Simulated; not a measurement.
# InAgF: one candidate of a structure search, part 2 of 3

Aim: relax a trial structure of InAgF and see where it ends.

DFT PBE, scalar-relativistic, plane waves, PAW.

## Step 4: Coarse relaxation

Input file input.yaml:

```yaml
crystal:
  lattice:
    - [3.72120754, 0.0, 0.0]
    - [-1.86060377, 3.22265972, 0.0]
    - [0.0, 0.0, 20.0]
  atoms:
    - { symbol: In, position: [0.0, 0.0, 0.62997644] }
    - { symbol: Ag, position: [0.0, 0.0, 0.4745] }
    - { symbol: F, position: [0.0, 0.0, 0.37002356] }
  periodic: [true, true, false]
basis:
  ecutwfc: 420
kpoints:
  mp_grid: { grid: [6, 6, 1] }
hamiltonian:
  xc: pbe
scf:
  occupations: { method: gaussian, width: 0.1 }
  lower_state_search: "off"
output:
  forces: true
  stress: true
  eigenvalues: true
relax:
  adjacent_minimum: "off"
  f_tol: 0.04
  max_steps: 70
  cell: { stress_2d_tol: 0.16 }
```

Launch:

```sh
$ dft run input.yaml --threads 1 --pin off --max-ram 2048MiB --backend cpu --events-out ev --progress --plain --runs-dir out
```

Standard output:

```text
Warning: crystal.periodic: the lattice vector that does not repeat stood 0.000° off the slab's normal, 20.000 Å along it as the deck builds it. The run solves the slab on a vector along the normal, 34.198 Å long, with every atom where it was (on the deck's vector they left 14.80 Å outside them, and the widest stretch free of ions among them is 3.11 Å). A fractional position that the run reports is one of the run's cell, which starts as this one, and not of the deck's: it goes into a deck with that cell's vectors. The slab on that cell runs as it stands in a deck that lists each atom with its symbol and moment, types crystal.periodic and leaves out crystal.checkpoint, crystal.saddle_side, crystal.structure_sha256, crystal.space_group, crystal.setting, crystal.reduce_to_primitive, crystal.supercell, crystal.defects and each atom's wyckoff. Where those keys changed the vectors of the plane, lay the indices of each lattice_plane and lattice_line anew on these rows. Along the normal they count this vector already. An outside_sphere can name other atoms there (type this run's as sites). In the order of the run's atom list the slab is: crystal.lattice: [[3.72120754, 0.0, 0.0], [-1.86060377, 3.22265972, 0.0], [0.0, -0.0, 34.198115200000004]]; position: [0.0, 0.0, 0.36842757930706066]; position: [0.0, 0.0, 0.277500673487409]; position: [0.0, 0.0, 0.21639997282657256];
Warning: crystal.lattice misses the space group found at crystal.symmetry.tolerance 1.0e-5 in a digit that the deck types, which is why this is a warning: making the lattice exact moves one of its numbers by a whole unit of that number's last typed decimal, or more. The operation that it misses by the most changes a squared length by the fraction 2.92e-7. The run uses the lattice that is a stretch of the typed one, with no rotation, onto the one that keeps every operation to a double's rounding (on a very oblique basis the stretch itself rounds by more); the deck's lattice vector that moved farthest moved by 3.13e-7 Å. To run the lattice as typed, set crystal.symmetry.tolerance under 2.91e-7, the least fraction by which an operation that the lattice misses changes a squared length (the same key also sets how far an atom may lie from its image, so lowering it can lose operations that the atoms keep only within it), or set crystal.symmetry.detect: false (a key that needs symmetry detection or time reversal refuses this as the deck is read). crystal.lattice made exact, in Å and degrees: [[3.721207226848577, 0.0, 0.0], [-1.8606036134242885, 3.2226599911971103, 0.0], [0.0, 0.0, 34.198115200000004]]. It is of the cell that the run set for the slab: pasted over the deck's crystal.lattice together with the atoms' positions on it (this notice's atoms.positions_frac where the atoms moved, else slab_cell_height_set's deck.positions_frac) it runs the same cell (given as lengths and angles, that cell in the form's own orientation, a rigid turn of the misfit's size from the one run here, for which a checkpoint.post_process_only pass over this run's state can be refused: where this run relaxes nothing, give such a pass this deck's own crystal.lattice, as typed; behind a relaxation, as crystal.lattice, the state's own cell, identity.cell in its checkpoint.json), and a matrix so pasted ends this notice, except on a very skew basis of the lattice, where the rounding of the pasted numbers themselves can read as a misfit: the cell is then moved again, and that move is told again. The lattice as run is in this notice's lattice.as_run_ang field (Run.prep()["deck_notices"] in Python, the deck_notice line of an events file, deck_notices of dft run --dry-run=json, or deck_notices in record.json in the deck's checkpoint.write directory).
Warning: RAYON_NUM_THREADS=1 ignored (pool sized by the plan → 1); use --threads N
crystal.periodic: the lattice vector that does not repeat stood 0.000° off the slab's normal, 20.000 Å along it as the deck builds it. The run solves the slab on a vector along the normal, 34.198 Å long, with every atom where it was (on the deck's vector they left 14.80 Å outside them, and the widest stretch free of ions among them is 3.11 Å). A fractional position that the run reports is one of the run's cell, which starts as this one, and not of the deck's: it goes into a deck with that cell's vectors. The slab on that cell runs as it stands in a deck that lists each atom with its symbol and moment, types crystal.periodic and leaves out crystal.checkpoint, crystal.saddle_side, crystal.structure_sha256, crystal.space_group, crystal.setting, crystal.reduce_to_primitive, crystal.supercell, crystal.defects and each atom's wyckoff. Where those keys changed the vectors of the plane, lay the indices of each lattice_plane and lattice_line anew on these rows. Along the normal they count this vector already. An outside_sphere can name other atoms there (type this run's as sites). In the order of the run's atom list the slab is: crystal.lattice: [[3.72120754, 0.0, 0.0], [-1.86060377, 3.22265972, 0.0], [0.0, -0.0, 34.198115200000004]]; position: [0.0, 0.0, 0.36842757930706066]; position: [0.0, 0.0, 0.277500673487409]; position: [0.0, 0.0, 0.21639997282657256];
Engine: dft, aarch64-unknown-linux-gnu
Pseudopotentials: kind: paw
Pseudopotential: In, paw, valence charge 13, recommended cutoff 420 eV (normal), In.paw
Pseudopotential: Ag, paw, valence charge 19, recommended cutoff 420 eV (normal), Ag.paw
Pseudopotential: F, paw, valence charge 7, recommended cutoff 420 eV (normal), F.paw
Functional definition: PBE
  parameter kappa = 0.804
  parameter beta = 0.06672455060314922
  exchange = pbe_x(kappa = kappa, mu = beta*pi^2/3)
  correlation = pbe_c(beta = beta)
Crystal: 3 atoms, lattice volume = 410.110 Å³
Basis set: ecut = 420 eV, 8083 PW (Γ), exchange–correlation on 50×50×480 points (8 copies of the dense FFT grid, shifted against one another)
Bands: 24, of which v1, the nominal top of the filled ones, is band 20 counted from 1 (19 counted from 0)
Symmetry: 12 space group operations
Space group: P6mm (ITA 183), of the structure as read, at distance tolerance 7.4e-5 Å
k-points: 7 of 36
Non-local potential: In, projectors of the file, l = 0: 2, l = 1: 2, l = 2: 2, l = 3: 2
Non-local potential: Ag, projectors of the file, l = 0: 3, l = 1: 2, l = 2: 2, l = 3: 1
Non-local potential: F, projectors of the file, l = 0: 2, l = 1: 2, l = 2: 1
PAW form: soft (Blöchl's): semilocal exchange-correlation on the pseudo side does not see the compensation charge
PAW one-centre angular grid: In, 590 points (default); XC on 64 Gauss nodes
PAW one-centre angular grid: Ag, 590 points (default); XC on 64 Gauss nodes
PAW one-centre angular grid: F, 110 points (default); XC on 64 Gauss nodes
Initial density: superposition of atomic densities (neutral atoms: chi_scale 0, normalization atom), corrected by the library's trained network
Initial wavefunctions: pseudopotential atomic-orbital guess
Functional: x = pbe(κ = 0.804, μ = 0.2195149727645171), c = pbe(β = 0.06672455060314922)
SCF iter   1: F=—  HF=-13993.574558 eV  |F-HF|=—  |Δ(HF+E_count)|=         —  Δρ=1.40e-2  dr2=3.55e0  ethr=1.77e-3  ⟨swp⟩=10.9  Hψ=1048  notcnv=0
preconditioner: auto → LDOS  [insulator: Δε(μ)=0.096 eV  Ē_g=10.638 eV  σ=0.100 eV  W_gap=0.50  n_scr=20 (ndim 8)  ℏωp=10.2 eV  f_vac=0.750  D(μ)=4.56/eV (n_scr^D=14)  ε∞_Penn≈1.9  β→1.0]
SCF iter   2: F=—  HF=-13993.390207 eV  |F-HF|=—  |Δ(HF+E_count)|=   1.84e-1  Δρ=2.13e-2  dr2=6.16e0  ethr=1.77e-3  ⟨swp⟩=2.6  Hψ=279  notcnv=0
SCF iter   3: F=—  HF=-13993.331873 eV  |F-HF|=—  |Δ(HF+E_count)|=   5.83e-2  Δρ=2.22e-3  dr2=4.25e-2  ethr=1.77e-3  ⟨swp⟩=1.9  Hψ=241  notcnv=0
SCF iter   4: F=—  HF=-13993.341114 eV  |F-HF|=—  |Δ(HF+E_count)|=   9.24e-3  Δρ=8.72e-4  dr2=4.72e-3  ethr=1.09e-4  ⟨swp⟩=2.4  Hψ=286  notcnv=0
SCF iter   5: F=—  HF=-13993.346859 eV  |F-HF|=—  |Δ(HF+E_count)|=   5.74e-3  Δρ=2.36e-3  dr2=9.06e-2  ethr=1.21e-5  ⟨swp⟩=3.0  Hψ=350  notcnv=0  recentre
SCF iter   6: F=—  HF=-13993.346293 eV  |F-HF|=—  |Δ(HF+E_count)|=   5.66e-4  Δρ=6.09e-4  dr2=6.94e-3  ethr=1.21e-5  ⟨swp⟩=2.4  Hψ=217  notcnv=0
SCF iter   7: F=—  HF=-13993.346802 eV  |F-HF|=—  |Δ(HF+E_count)|=   5.09e-4  Δρ=1.54e-3  dr2=4.97e-2  ethr=1.21e-5  ⟨swp⟩=1.6  Hψ=189  notcnv=0  recentre
SCF iter   8: F=—  HF=-13993.346329 eV  |F-HF|=—  |Δ(HF+E_count)|=   4.73e-4  Δρ=7.06e-5  dr2=2.68e-4  ethr=1.21e-5  ⟨swp⟩=1.6  Hψ=191  notcnv=0
SCF iter   9: F=—  HF=-13993.346321 eV  |F-HF|=—  |Δ(HF+E_count)|=   8.10e-6  Δρ=1.40e-4  dr2=5.09e-4  ethr=6.88e-7  ⟨swp⟩=1.9  Hψ=222  notcnv=0
SCF iter  10: F=—  HF=-13993.346323 eV  |F-HF|=—  |Δ(HF+E_count)|=   2.11e-6  Δρ=1.97e-5  dr2=1.46e-5  ethr=6.88e-7  ⟨swp⟩=1.3  Hψ=175  notcnv=0
SCF iter  11: F=—  HF=-13993.346288 eV  |F-HF|=—  |Δ(HF+E_count)|=   3.53e-5  Δρ=1.02e-5  dr2=5.92e-7  ethr=3.76e-8  ⟨swp⟩=2.4  Hψ=253  notcnv=0
SCF iter  12: F=—  HF=-13993.346288 eV  |F-HF|=—  |Δ(HF+E_count)|=   2.76e-7  Δρ=8.92e-6  dr2=2.86e-7  ethr=1.52e-9  ⟨swp⟩=2.9  Hψ=331  notcnv=0
SCF iter  13: F=-13993.346288 eV  HF=-13993.346288 eV  |F-HF|=2.50e-8  |Δ(HF+E_count)|=   2.02e-8  Δρ=2.99e-6  dr2=5.91e-8  ethr=2.56e-10  ⟨swp⟩=7.3  Hψ=893  notcnv=0
SCF 1 converged in 13 iterations: F = -13993.346288 eV  dr2 = 5.91e-8
relax step   1: F+E_penalty+E_count = -13993.34628839 eV  Δ(F+E_penalty+E_count) = +0.000e0 eV  max|allowed force component| = 1.259e0 eV/Å  Δτ_max = 0.0000 Å  P = -2.690 N/m  Ω = 410.110 Å³  fix = [c, alpha, beta]  reactions: c -0.000 N/m  (13 SCF iters, dr2 threshold 1.00e-7 eV, accepted)
[... from here on, the SCF cycles and remarks between the steps are left out ...]
relax step   2: F+E_penalty+E_count = -13993.65740458 eV  Δ(F+E_penalty+E_count) = -3.111e-1 eV  max|allowed force component| = 4.828e-1 eV/Å  Δτ_max = 0.1743 Å  P = -2.591 N/m  Ω = 387.523 Å³  energy of the carried Pulay correction = +5.760e-3 eV  fix = [c, alpha, beta]  reactions: c -0.000 N/m  (10 SCF iters, dr2 threshold 3.00e-7 eV, accepted)
relax step   3: F+E_penalty+E_count = -13993.79267230 eV  Δ(F+E_penalty+E_count) = -1.353e-1 eV  max|allowed force component| = 4.925e-1 eV/Å  Δτ_max = 0.1989 Å  P = -2.297 N/m  Ω = 372.599 Å³  energy of the carried Pulay correction = +9.749e-3 eV  fix = [c, alpha, beta]  reactions: c -0.000 N/m  (11 SCF iters, dr2 threshold 3.00e-7 eV, accepted)
relax step   4: F+E_penalty+E_count = -13993.95887918 eV  Δ(F+E_penalty+E_count) = -1.662e-1 eV  max|allowed force component| = 5.038e-1 eV/Å  Δτ_max = 0.0375 Å  P = -1.990 N/m  Ω = 335.267 Å³  energy of the carried Pulay correction = +2.043e-2 eV  fix = [c, alpha, beta]  reactions: c -0.000 N/m  (11 SCF iters, dr2 threshold 3.00e-7 eV, accepted)
relax step   5: F+E_penalty+E_count = -13994.07853944 eV  Δ(F+E_penalty+E_count) = -1.197e-1 eV  max|allowed force component| = 4.704e-2 eV/Å  Δτ_max = 0.0321 Å  P = -0.916 N/m  Ω = 299.885 Å³  energy of the carried Pulay correction = +3.159e-2 eV  fix = [c, alpha, beta]  reactions: c -0.000 N/m  (11 SCF iters, dr2 threshold 3.00e-7 eV, accepted)
relax step   6: F+E_penalty+E_count = -13994.08405096 eV  Δ(F+E_penalty+E_count) = -5.512e-3 eV  max|allowed force component| = 4.080e-2 eV/Å  Δτ_max = 0.0024 Å  P = -0.772 N/m  Ω = 297.033 Å³  energy of the carried Pulay correction = +3.254e-2 eV  fix = [c, alpha, beta]  reactions: c -0.000 N/m  (8 SCF iters, dr2 threshold 3.00e-7 eV, accepted)
relax step   7: F+E_penalty+E_count = -13994.09679194 eV  Δ(F+E_penalty+E_count) = -1.274e-2 eV  max|allowed force component| = 1.443e-2 eV/Å  Δτ_max = 0.0175 Å  P = +0.394 N/m  Ω = 282.064 Å³  energy of the carried Pulay correction = +3.765e-2 eV  fix = [c, alpha, beta]  reactions: c +0.000 N/m  (11 SCF iters, dr2 threshold 3.00e-7 eV, accepted)
relax step   8: F+E_penalty+E_count = -13994.09688143 eV  Δ(F+E_penalty+E_count) = -8.948e-5 eV  max|allowed force component| = 3.068e-3 eV/Å  Δτ_max = 0.0028 Å  P = +0.018 N/m  Ω = 285.775 Å³  energy of the carried Pulay correction = +3.636e-2 eV  fix = [c, alpha, beta]  reactions: c +0.000 N/m  (9 SCF iters, dr2 threshold 1.68e-7 eV, accepted)
relax step   9: F+E_penalty+E_count = -13994.08886796 eV  Δ(F+E_penalty+E_count) = +8.013e-3 eV  max|allowed force component| = 3.003e-3 eV/Å  Δτ_max = 0.0000 Å  P = -0.165 N/m  Ω = 285.775 Å³  fix = [c, alpha, beta]  reactions: c -0.000 N/m  stress off target by 1.65e-1 N/m on what of the cell is left free  SCF on the basis re-selected at this cell (its energy is not comparable with the rows above)  (10 SCF iters)
relax step  10: F+E_penalty+E_count = -13994.08966394 eV  Δ(F+E_penalty+E_count) = -7.960e-4 eV  max|allowed force component| = 4.133e-3 eV/Å  Δτ_max = 0.0003 Å  P = +0.006 N/m  Ω = 284.164 Å³  energy of the carried Pulay correction = +5.601e-4 eV  fix = [c, alpha, beta]  reactions: c +0.000 N/m  (8 SCF iters, dr2 threshold 2.95e-8 eV, accepted)
relax step  11: F+E_penalty+E_count = -13994.08910041 eV  Δ(F+E_penalty+E_count) = +5.635e-4 eV  max|allowed force component| = 4.153e-3 eV/Å  Δτ_max = 0.0000 Å  P = -0.006 N/m  Ω = 284.164 Å³  fix = [c, alpha, beta]  reactions: c -0.000 N/m  stress off target by 6.44e-3 N/m on what of the cell is left free  SCF on the basis re-selected at this cell (its energy is not comparable with the rows above)  (8 SCF iters)
basis re-selected at this cell: Δ(F+E_penalty+E_count) = +5.635e-4 eV, ΔP = -0.013 N/m vs the last step (what re-selecting the basis moved, of the pressure what is left beyond the Pulay correction that the steps carried, after the strain that the cell walked since its last selection, with what the two solves' SCF thresholds leave and, on support functions, any second-order correction that the steps lacked; it is no measure of the basis error at this ecutwfc). This SCF's stress stands 6.44e-3 N/m from its target on what of the cell is left free (relax.cell.stress_2d_tol is 1.60e-1 N/m) and its largest allowed force component is 4.15e-3 eV/Å (relax.f_tol is 4.00e-2 eV/Å): within both
SCF converged after 8 iterations
Free energy (F): -13994.089100 eV
Harris-Foulkes:  -13994.089100 eV  (|F-HF|=1.46e-10)
Internal energy: -13994.061220 eV  (E = F + TS)
E sigma→0 (E₀):  -13994.075160 eV
Entropy (-TS):   -0.027881 eV (-9.294 meV/atom)
Fermi energy:    -7.474498 eV
--- Per-component energies (eV) ---
  E_band       = -1041.429534
  E_kinetic    = 969.936526
  E_local      = -112862.256529  (includes V_loc(G=0)·N_el)
  E_nonlocal   = 520.050366
  E_hartree    = 55769.673453
  E_xc         = -477.732733
  E_vxc        = -433.180498  (∫ρ·V_xc dr)
  E_paw        = -8253.788555  (= ΣΔE_a)
  E_vpaw       = -775.329309  (= ΣTr[D̂ρ^β])
  E_aug_tail   = 0.002354  (compensation charges beyond the density's cutoff)
  E_ewald      = 50340.053897
  E_smearing   = -0.027881  (= −TS)
  E_closure    = 0.000000  (closes the sum)
  Σ components = -13994.089100   (vs F -13994.089100, Δ=0.00e0)
--- Forces (eV/Å), atoms counted from 1 ---
  atom   1  In     0.00000000     0.00000000     0.00397780
  atom   2  Ag     0.00000000     0.00000000     0.00020001
  atom   3  F     -0.00000000    -0.00000000    -0.00414057
  max |Σ_I F_I| component: 3.72e-5 eV/Å
--- 2D stress c σ (N/m, compression-positive) ---
       -0.006440      -0.000000       0.000000
       -0.000000      -0.006440      -0.000000
        0.000000      -0.000000      -0.000000
  P = ½ c Tr σ = -0.0064 N/m
--- Band table (eV; the first three rows and the last of 7) ---
  k-point 0: bands = ["-98.6143", "-62.1479", "-62.0243", "-62.0243", "-27.3485", "-22.4896", "-22.4276", "-22.4276", "-22.0270", "-22.0270", "-16.0523", "-12.1525", "-11.2058", "-10.9930", "-10.9930", "-10.5477", "-10.5477", "-9.0762", "-7.4606", "-7.4606", "-5.1188 (-5.1188°)", "-3.4295 (-3.4483°)", "-2.6467", "-1.4983"]
[... 2 lines left out ...]
  k-point 6: bands = ["-98.6100", "-62.1416", "-62.0610", "-62.0610", "-27.1548", "-22.2527", "-22.2527", "-22.2407", "-22.2407", "-22.0877", "-11.7426", "-11.3126", "-11.3126", "-10.9057", "-10.9057", "-9.0197", "-8.2659", "-8.2659", "-7.6168", "-7.4361", "-7.4361", "-4.1395", "-1.9406", "-1.9406"]
  ° read free of the cell's end (the report's vacuum.weakly_bound_levels)
--- Relaxed structure (9 steps of the walk, 9 accepted, 2 SCFs on fresh bases) ---
  F+E_penalty+E_count = -13994.08910041 eV   max|allowed force component| = 4.153e-3 eV/Å   (the final SCF, on the basis selected at the relaxed cell)
  cell:  # Å, volume = 284.1637 Å³
    - [3.097546770150739, 2.098054496063985e-33, 2.520070037252041e-80]
    - [-1.5487733850753695, 2.682554192360978, -5.1777534506104855e-80]
    - [2.315959316218981e-79, -4.1573913048270276e-79, 34.198115200000004]
  atoms:
    - { symbol: In, position: [-8.536000109757045e-19, -1.7072000219514092e-18, 0.3597332167842907] }
    - { symbol: Ag, position: [2.7075920099003053e-19, 5.415184019800611e-19, 0.2802584975496323] }
    - { symbol: F, position: [5.828408099856742e-19, 1.1656816199713486e-18, 0.22233651128711918] }
```

Run time: 1.7 min. Hardware: 1 thread of Arm Neoverse V1, shared host; peak memory 0.52 GiB.

The steps of the relaxation:

| step | energy from step 1 (eV/cell) | largest force component (eV/Å) | area (Å²) |
| --- | --- | --- | --- |
| 1 | 0.0000 | 1.2588 | 11.992 |
| 2 | -0.3111 | 0.4828 | 11.332 |
| 3 | -0.4464 | 0.4925 | 10.895 |
| 4 | -0.6126 | 0.5038 | 9.804 |
| 5 | -0.7323 | 0.0470 | 8.769 |
| 6 | -0.7378 | 0.0408 | 8.686 |
| 7 | -0.7505 | 0.0144 | 8.248 |
| 8 | -0.7506 | 0.0031 | 8.356 |
| 9 | -0.7426 | 0.0030 | 8.356 |
| 10 | -0.7434 | 0.0041 | 8.309 |
| 11 | -0.7428 | 0.0042 | 8.309 |

Step 1 is the start. The plane-wave basis is chosen anew at steps 9, 11, where the geometry repeats and the energy can jump. The program itself set the box along c to 34.2 Å, to cut off the images.

|  | before | after |
| --- | --- | --- |
| a (Å) | 3.721 | 3.098 |
| b (Å) | 3.721 | 3.098 |
| γ (°) | 120.0 | 120.0 |
| area (Å²/atom) | 4.00 | 2.77 |
| thickness between outermost nuclei (Å) | 5.20 | 4.70 |
| shortest distance (Å) | 2.090 | 1.981 |
| layer group | p6mm (No. 77) | p6mm (No. 77) |

## Step 5: Spin check on a coarse mesh

Input file input.yaml:

```yaml
crystal:
  lattice:
    - [3.0975467702, 0.0, 0.0]
    - [-1.5487733851, 2.6825541924, 0.0]
    - [0.0, 0.0, 34.1981152]
  atoms:
    - { symbol: In, position: [0.0, 0.0, 0.3597332168] }
    - { symbol: Ag, position: [0.0, 0.0, 0.2802584975], spin: 1.0 }
    - { symbol: F, position: [0.0, 0.0, 0.2223365113] }
  periodic: [true, true, false]
basis:
  ecutwfc: 420
kpoints:
  mp_grid: { grid: [6, 6, 1] }
hamiltonian:
  xc: pbe
scf:
  occupations: { method: gaussian, width: 0.1 }
  lower_state_search: "off"
output:
  forces: true
  stress: true
  eigenvalues: true
  populations: true
magnetization:
  spin_polarized: true
```

Launch:

```sh
$ dft run input.yaml --threads 1 --pin off --max-ram 2048MiB --backend cpu --events-out ev --progress --plain --runs-dir out
```

Standard output (excerpt; [...] marks lines left out):

```text
[...]
SCF converged after 34 iterations
Magnetization: 0.3557 μB (19.6779 up, 19.3221 down)
Absolute magnetization: 0.3736 μB (∫|ρ↑−ρ↓|, with the PAW one-centre terms)
Spin contamination: 0.0036 ħ² per cell (⟨S²⟩ above its minimum at these occupations)
Per-site moments (μB) at R_I (Å): [(0.018643407603976838, 1.1211278125199884), (0.02241551919467887, 0.8170893871306687), (0.23564835107298654, 0.8170893871306687)]
[...]
        0.000000      -0.165724       0.000000
        0.000000       0.000000       0.000000
  P = ½ c Tr σ = -0.1657 N/m
--- Band table (eV; the first three rows and the last of 14) ---
[... band rows left out ...]
[...]
  ° read free of the cell's end (the report's vacuum.weakly_bound_levels)
--- Löwdin populations: 3 sites ---
  site symbol       q [e]    m [muB]
     0     In     13.0823     0.0770
     1     Ag     18.3461     0.0228
     2      F      7.4085     0.2570
  spilling = 0.004179 (of n_electrons = 39.000000)
```

It took 28 s on 1 thread of Arm Neoverse V1, shared host; peak memory 0.5 GiB.

By site:

| atom | moment in the atom's sphere (μB) | Löwdin electrons |
| --- | --- | --- |
| In1 | 0.02 | 13.08 |
| Ag2 | 0.02 | 18.35 |
| F3 | 0.24 | 7.41 |

The Löwdin counts miss 0.16 of the 39 electrons, which the atomic orbitals do not span, so they are no charges.

The same cell is solved with trial moments on Ag. The largest site moment that stays is 0.24 μB and the cell's total 0.36 μB. The workflow keeps spin only above 0.25 μB on a site, so the next run goes without spin, although a moment survived, so a magnetic state may lie a little lower.

[end of part 2 of 3]
